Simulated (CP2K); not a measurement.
**GFN0-xTB run of CH3InS (SMILES [CH2]1[S][InH]1)**

What is the energy difference between two shapes of CH3InS at GFN0-xTB? 

The results are computed with CP2K 2026.2.

1 further run of the same task is left out (set aside as unsound or not needed).

### 1 The structure to begin with

CH3InS has 6 atoms, charge 0, and is taken as a singlet. As SMILES, `[CH2]1[S][InH]1`. The shape comes from GFN2-xTB, which is rough for such elements, and wasn't checked as a minimum.

Bond lengths: C1–In3 2.170 Å, S2–In3 2.365 Å, C1–H4 1.085 Å, C1–H5 1.085 Å, In3–H6 1.756 Å. Angles: C1–In3–S2 52.0°, C1–In3–H6 157.0°, S2–In3–H6 151.0°, In3–C1–H4 122.7°, In3–C1–H5 122.8°, H4–C1–H5 112.6°. A long bond or contact: C1–S2 1.995 Å.

### 2 Energy and gradient at GFN0-xTB

The input, qs.inp:

```
&FORCE_EVAL
   METHOD QS
   &DFT
      CHARGE 0
      MULTIPLICITY 1
      ! Quickstep
      &QS
         METHOD XTB
         EPS_DEFAULT 1.0E-10
         &XTB
            GFN_TYPE 0
            CHECK_ATOMIC_CHARGES F
         &END XTB
      &END QS
      &POISSON
         PERIODIC NONE
         POISSON_SOLVER ANALYTIC
      &END POISSON
      &SCF
         SCF_GUESS ATOMIC
         EPS_SCF 1.0E-07
         MAX_SCF 150
         ADDED_MOS 8
         &DIAGONALIZATION
            ALGORITHM STANDARD
         &END DIAGONALIZATION
         &MIXING
            METHOD DIRECT_P_MIXING
            ALPHA 0.4
         &END MIXING
         &SMEAR ON
            METHOD FERMI_DIRAC
            ELECTRONIC_TEMPERATURE [K] 300
         &END SMEAR
      &END SCF
      &PRINT
         &MOMENTS
            PERIODIC F
            REFERENCE COM
            MAX_MOMENT 1
         &END MOMENTS
         &MO ON
            ENERGIES T
            OCCUPATION_NUMBERS T
            NDIGITS 6
            &EACH
               QS_SCF 0
            &END EACH
            ADD_LAST NUMERIC
         &END MO
         &HIRSHFELD OFF
         &END HIRSHFELD
      &END PRINT
   &END DFT
   ! atoms, cell and kinds
   &SUBSYS
      ! box in angstrom
      &CELL
         ABC [angstrom] 10.9 11.4 11.3
         PERIODIC NONE
      &END CELL
      &COORD
         C      5.258130     4.827875     4.955495
         S      4.019850     6.374575     4.720035
         In     5.884340     6.513985     6.168795
         H      5.699650     4.604015     3.990325
         H      4.685310     3.997455     5.355065
         H      6.880150     7.402545     7.309675
      &END COORD
   &END SUBSYS
   &PRINT
      &FORCES ON
      &END FORCES
   &END PRINT
&END FORCE_EVAL
&GLOBAL
   PROJECT_NAME qs
   RUN_TYPE ENERGY_FORCE
   PRINT_LEVEL MEDIUM
&END GLOBAL
```

On the command line:

```
OMP_NUM_THREADS=1 cp2k.psmp -i qs.inp > qs.out 2>&1
```

What it wrote:

```text
CP2K| version string:                                       CP2K version 2026.2
[...]
 GLOBAL| Method name                                                        CP2K
[...]
 GLOBAL| Run type                                                   ENERGY_FORCE
[...]
                             - Atoms:                                          6
[...]
                             - Spherical basis functions:                     28
[...]
 Number of electrons:                                                         16
[...]
  Fermi energy:                                                -0.35241400016051
[...]
 TB_DIPOLE| Moment [Debye]          5.27722731       1.43545635       4.55532483
 TB_DIPOLE| Derivative [a.u.]       0.00000000       0.00000000       0.00000000
[...]
 ENERGY| Total FORCE_EVAL ( QS ) energy [hartree]             -8.265880237461177
 FORCES| Atomic forces [hartree/bohr]
 FORCES|   Atom     x               y               z               |f|
 FORCES|      1  4.86109344E-03  4.15674093E-03  5.62409408E-03   8.51699236E-03
 FORCES|      2 -1.61078568E-03 -4.73999052E-03 -3.25564280E-03   5.97171254E-03
 FORCES|      3  8.80126504E-03  7.02824268E-03  9.73171168E-03   1.48850487E-02
 FORCES|      4 -4.01595681E-03 -1.23950195E-03 -2.10783972E-03   4.70183608E-03
 FORCES|      5 -2.74759890E-03 -2.89022131E-04 -3.82717571E-03   4.72018087E-03
 FORCES|      6 -5.28801709E-03 -4.91646901E-03 -6.16514753E-03   9.49441079E-03
 FORCES| Sum     2.42861287E-17  6.93889390E-17 -2.29850861E-16
 FORCES| Total atomic force                                       2.41321485E-16
[...]
```

Wall time 0.26 s (1 thread of Arm Neoverse V1, shared host).

### 3 The distorted shape, same level

The input, mol.inp:

```
&force_eval
 method QS
 &dft
  &qs
   method XTB
   eps_default 1.0E-10
   &xtb
    gfn_type 0
    check_atomic_charges F
   &end
  &end
  &poisson
   periodic NONE
   poisson_solver ANALYTIC
  &end
  &scf
   scf_guess ATOMIC
   eps_scf 1.0E-07
   max_scf 150
   added_mos 8
   &diagonalization
    algorithm STANDARD
   &end
   &mixing
    method DIRECT_P_MIXING
    alpha 0.4
   &end
   &smear ON
    method FERMI_DIRAC
    electronic_temperature [K] 300
   &end
  &end
  &print
   &moments
    periodic F
    reference COM
    max_moment 1
   &end
   &mo ON
    energies T
    occupation_numbers T
    ndigits 6
    &each
     qs_scf 0
    &end
    add_last NUMERIC
   &end
   &hirshfeld OFF
   &end
  &end
 &end
 &subsys
  &cell
   abc 10.9 11.4 11.4
   periodic NONE
  &end
  &coord
   C      5.220716     4.843771     4.984123
   S      4.014508     6.382168     4.783027
   In     5.906240     6.524142     6.198356
   H      5.716404     4.580152     4.011293
   H      4.704082     4.000311     5.404419
   H      6.885492     7.399689     7.388707
  &end
 &end
 &print
  &forces ON
  &end
 &end
&end

&global
 project_name mol
 run_type ENERGY_FORCE
 print_level MEDIUM
&end
```

On the command line:

```
OMP_NUM_THREADS=1 cp2k.psmp -i mol.inp -o mol.out
```

What it wrote:

```text
CP2K| version string:                                       CP2K version 2026.2
[...]
 GLOBAL| Method name                                                        CP2K
[...]
 GLOBAL| Run type                                                   ENERGY_FORCE
[...]
                             - Atoms:                                          6
[...]
                             - Spherical basis functions:                     28
[...]
 Number of electrons:                                                         16
[...]
  Fermi energy:                                                -0.35553954606330
[...]
 TB_DIPOLE| Moment [Debye]          5.36720250       1.42160902       4.38782334
 TB_DIPOLE| Derivative [a.u.]       0.00000000       0.00000000       0.00000000
[...]
 ENERGY| Total FORCE_EVAL ( QS ) energy [hartree]             -8.263640825211407
 FORCES| Atomic forces [hartree/bohr]
 FORCES|   Atom     x               y               z               |f|
 FORCES|      1  2.42654960E-02  1.65389841E-03 -1.12284876E-02   2.67885910E-02
 FORCES|      2 -4.49935404E-03 -3.37305830E-03 -5.26081443E-03   7.70051151E-03
 FORCES|      3  9.34303334E-03  5.79588605E-03  1.04773200E-02   1.51874554E-02
 FORCES|      4 -1.49372888E-02  5.85518750E-03  1.50240392E-02   2.19801632E-02
 FORCES|      5 -8.14031519E-03 -4.47223944E-03 -1.32200383E-03   9.38154312E-03
 FORCES|      6 -6.03157124E-03 -5.45967422E-03 -7.69005331E-03   1.11948566E-02
 FORCES| Sum     6.93889390E-18  2.08166817E-17  6.24500451E-17
 FORCES| Total atomic force                                       6.61928291E-17
[...]
```

Run time: 0.26 s. Hardware: 1 thread of Arm Neoverse V1, shared host.

### 4 What came out

At GFN0-xTB:

| quantity | value |
| --- | --- |
| first shape: total energy | -8.26588 Eh |
| first shape: dipole moment (from atomic charges alone) | 7.12 D |
| first shape: HOMO energy | -10.68 eV |
| first shape: LUMO energy | -8.69 eV |
| first shape: HOMO–LUMO gap | 1.98 eV |
| first shape: dispersion energy | -2.93 kJ/mol |
| first shape: largest force on an atom | 0.765 eV/Å |
| distorted shape: total energy | -8.26364 Eh |
| distorted shape: dipole moment (from atomic charges alone) | 7.08 D |
| distorted shape: HOMO energy | -10.57 eV |
| distorted shape: LUMO energy | -8.80 eV |
| distorted shape: HOMO–LUMO gap | 1.78 eV |
| distorted shape: dispersion energy | -2.93 kJ/mol |
| distorted shape: largest force on an atom | 1.378 eV/Å |
| energy change with the atoms displaced | 0.061 eV |

In words: With the atoms displaced the energy rises by 0.06 eV (1.4 kcal/mol). The first shape isn't relaxed at this level, so the change isn't measured from a minimum. The largest force (first shape) is 0.77 eV/Å: the shape isn't a stationary point for this species at this level. The dipole (first shape) comes from point charges on the atoms alone, without atomic dipoles, so it is partial. The dipole (distorted shape) comes from point charges on the atoms alone, without atomic dipoles, so it is partial.
